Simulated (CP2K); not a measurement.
**CH4AlClO (SMILES O[CH2][AlH][Cl]), run twice**

Wanted: the energy of CH4AlClO, PM3.

The results are computed with CP2K 2026.2.

3 further runs of the same task are left out: 1 that didn't finish, 2 set aside as unsound or not needed.

## (1) The structure to begin with

The species is CH4AlClO (8 atoms), meant as a singlet with charge 0. As SMILES, `O[CH2][AlH][Cl]`. The shape comes from a force field and isn't a relaxed structure. This is one conformer, not always the lowest.

Bond lengths: O1–C2 1.350 Å, C2–Al3 2.007 Å, Al3–Cl4 2.149 Å, O1–H5 1.042 Å, C2–H6 1.116 Å, C2–H7 1.140 Å, Al3–H8 1.606 Å. Angles: O1–C2–Al3 109.6°, C2–Al3–Cl4 120.3°, O1–C2–H6 111.7°, O1–C2–H7 107.3°, Al3–C2–H6 110.7°, Al3–C2–H7 109.2°, C2–O1–H5 107.2°, C2–Al3–H8 117.6°, Cl4–Al3–H8 121.9°, H6–C2–H7 108.1°.

## (2) The input as first written

Input file mol.inp:

```
&GLOBAL
   PROJECT_NAME mol
   RUN_TYPE ENERGY
   PRINT_LEVEL MEDIUM
&END

&FORCE_EVAL
   METHOD QUICKSTEP
   &DFT
      &QS
         METHOD PM3
         EPS_DEFAULT 1.0E-10
         &SE
            &COULOMB
               CUTOFF [angstrom] 50
               RC_RANGE [angstrom] 0
            &END
            &EXCHANGE
               CUTOFF [angstrom] 50
               RC_RANGE [angstrom] 0
            &END
         &END
      &END
      &POISSON
         PERIODIC NONE
         POISSON_SOLVER ANALYTIC
      &END
      &SCF
         SCF_GUESS ATOMIC
         EPS_SCF 1.0E-06
         MAX_SCF 2
         ADDED_MOS 4
         IGNORE_CONVERGENCE_FAILURE T
         &DIAGONALIZATION
            ALGORITHM STANDARD
         &END
         &MIXING
            METHOD DIRECT_P_MIXING
            ALPHA 0.4
         &END
      &END
      &PRINT
         &MOMENTS
            PERIODIC F
            REFERENCE COM
            MAX_MOMENT 1
         &END
         &MO ON
            ENERGIES T
            OCCUPATION_NUMBERS T
            NDIGITS 6
            &EACH
               QS_SCF 0
            &END
            ADD_LAST NUMERIC
         &END
         &HIRSHFELD OFF
         &END
      &END
   &END
   &SUBSYS
      # box in angstrom
      &CELL
         ABC 10.7 12.1 11.4
         PERIODIC NONE
      &END
      &COORD
         O      0.095900     1.472200    -0.576300
         C      0.423100     0.602200     0.402800
         Al    -0.154500    -1.247400    -0.119200
         Cl    -1.138400    -1.587100    -1.999800
         H     -0.929400     1.642700    -0.506700
         H     -0.024800     0.894200     1.381900
         H      1.558000     0.624500     0.511100
         H      0.262400    -2.458300     0.850400
      &END
      &TOPOLOGY
         &CENTER_COORDINATES
         &END
      &END
   &END
&END
```

Run with:

```sh
$ OMP_NUM_THREADS=1 cp2k.psmp mol.inp > mol.out
```

Output:

```text
CP2K| version string:                                       CP2K version 2026.2
 CP2K| Input file name                                                   mol.inp

[... 193 lines left out ...]
  Total energy [eV]:                                         -756.40959780934259
[... 4 lines left out ...]
 *** WARNING in qs_scf.F:700 :: SCF run NOT converged ***
[... 24 lines left out ...]
 SE_DIPOLE| Moment [a.u.]           0.04398003      -0.09071037      -1.77790290
[... 1 line left out ...]
 SE_DIPOLE| Derivative [a.u.]       0.00000000       0.00000000       0.00000000
[... 34 lines left out ...]
 -------------------------------------------------------------------------------
```

It took 0.41 s on 1 thread of Arm Neoverse N1, shared host; peak memory 0.13 GiB.

## (3) What went wrong

The run stopped without converging.

The fault: few scf steps. Among its listed settings the sound run differs in this, and the input shows the rest: iteration cap 150 in place of 2.

## (4) Second attempt

Input file job.inp:

```
&GLOBAL
  PROJECT_NAME job
  RUN_TYPE ENERGY
  PRINT_LEVEL MEDIUM
&END GLOBAL
&FORCE_EVAL
  METHOD QUICKSTEP
  &DFT
    &QS
      METHOD PM3
      EPS_DEFAULT 1.0E-10
      &SE
        &COULOMB
          CUTOFF [angstrom] 50
          RC_RANGE [angstrom] 0
        &END COULOMB
        &EXCHANGE
          CUTOFF [angstrom] 50
          RC_RANGE [angstrom] 0
        &END EXCHANGE
      &END SE
    &END QS
    # isolated system
    &POISSON
      PERIODIC NONE
      POISSON_SOLVER ANALYTIC
    &END POISSON
    &SCF
      SCF_GUESS ATOMIC
      EPS_SCF 1.0E-06
      MAX_SCF 150
      ADDED_MOS 4
      &DIAGONALIZATION
        ALGORITHM STANDARD
      &END DIAGONALIZATION
      &MIXING
        METHOD DIRECT_P_MIXING
        ALPHA 0.4
      &END MIXING
    &END SCF
    &PRINT
      &MOMENTS
        PERIODIC F
        REFERENCE COM
        MAX_MOMENT 1
      &END MOMENTS
      &MO ON
        ENERGIES T
        OCCUPATION_NUMBERS T
        NDIGITS 6
        &EACH
          QS_SCF 0
        &END EACH
        ADD_LAST NUMERIC
      &END MO
      &HIRSHFELD OFF
      &END HIRSHFELD
    &END PRINT
  &END DFT
  &SUBSYS
    &CELL
      ABC 10.7 12.1 11.4
      PERIODIC NONE
    &END CELL
    &COORD
      O      0.095900     1.472200    -0.576300
      C      0.423100     0.602200     0.402800
      Al    -0.154500    -1.247400    -0.119200
      Cl    -1.138400    -1.587100    -1.999800
      H     -0.929400     1.642700    -0.506700
      H     -0.024800     0.894200     1.381900
      H      1.558000     0.624500     0.511100
      H      0.262400    -2.458300     0.850400
    &END COORD
    &TOPOLOGY
      &CENTER_COORDINATES
      &END CENTER_COORDINATES
    &END TOPOLOGY
  &END SUBSYS
&END FORCE_EVAL
```

Run with:

```sh
$ OMP_NUM_THREADS=1 cp2k.psmp -i job.inp > job.out 2>&1
```

Output:

```text
CP2K| version string:                                       CP2K version 2026.2
[...]
 GLOBAL| Method name                                                        CP2K
[...]
 GLOBAL| Run type                                                         ENERGY
[...]
                             - Atoms:                                          8
[...]
                             - Spherical basis functions:                     20
[...]
 Number of electrons:                                                         24
[...]
     1 P_Mix/Diag. 0.40E+00    0.0     0.84972788       -26.2630183053 -2.63E+01
[...]
    21 DIIS/Diag.  0.40E-06    0.0     0.00000024       -30.8803998269 -3.05E-12
  *** SCF run converged in    21 steps ***
  Core-core repulsion energy [eV]:                           1211.78742788544992
  Core Hamiltonian energy [eV]:                             -1301.12189007938787
  Two-electron integral energy [eV]:                        -1501.92790227686783
  Electronic energy [eV]:                                   -2052.08584121782178
  Total energy [eV]:                                         -840.29841333237187
  Atomic reference energy [eV]:                               838.65989534157495
  Heat of formation [kcal/mol]:                               -37.78512549390672
[...]
 SE_DIPOLE| Moment [Debye]          0.13368870      -0.19680976      -2.56608348
 SE_DIPOLE| Derivative [a.u.]       0.00000000       0.00000000       0.00000000
 ENERGY| Total FORCE_EVAL ( QS ) energy [hartree]            -30.880399826850805
[...]
```

Run time: 0.44 s. Hardware: 1 thread of Arm Neoverse N1, shared host; peak memory 0.13 GiB.

## (5) What came out

Level: PM3.

| quantity | value |
| --- | --- |
| total energy | -30.88040 Eh |
| dipole moment | 2.58 D |
| HOMO energy | -9.40 eV |
| LUMO energy | -2.46 eV |
| HOMO–LUMO gap | 6.93 eV |
| heat of formation | -37.8 kcal/mol |
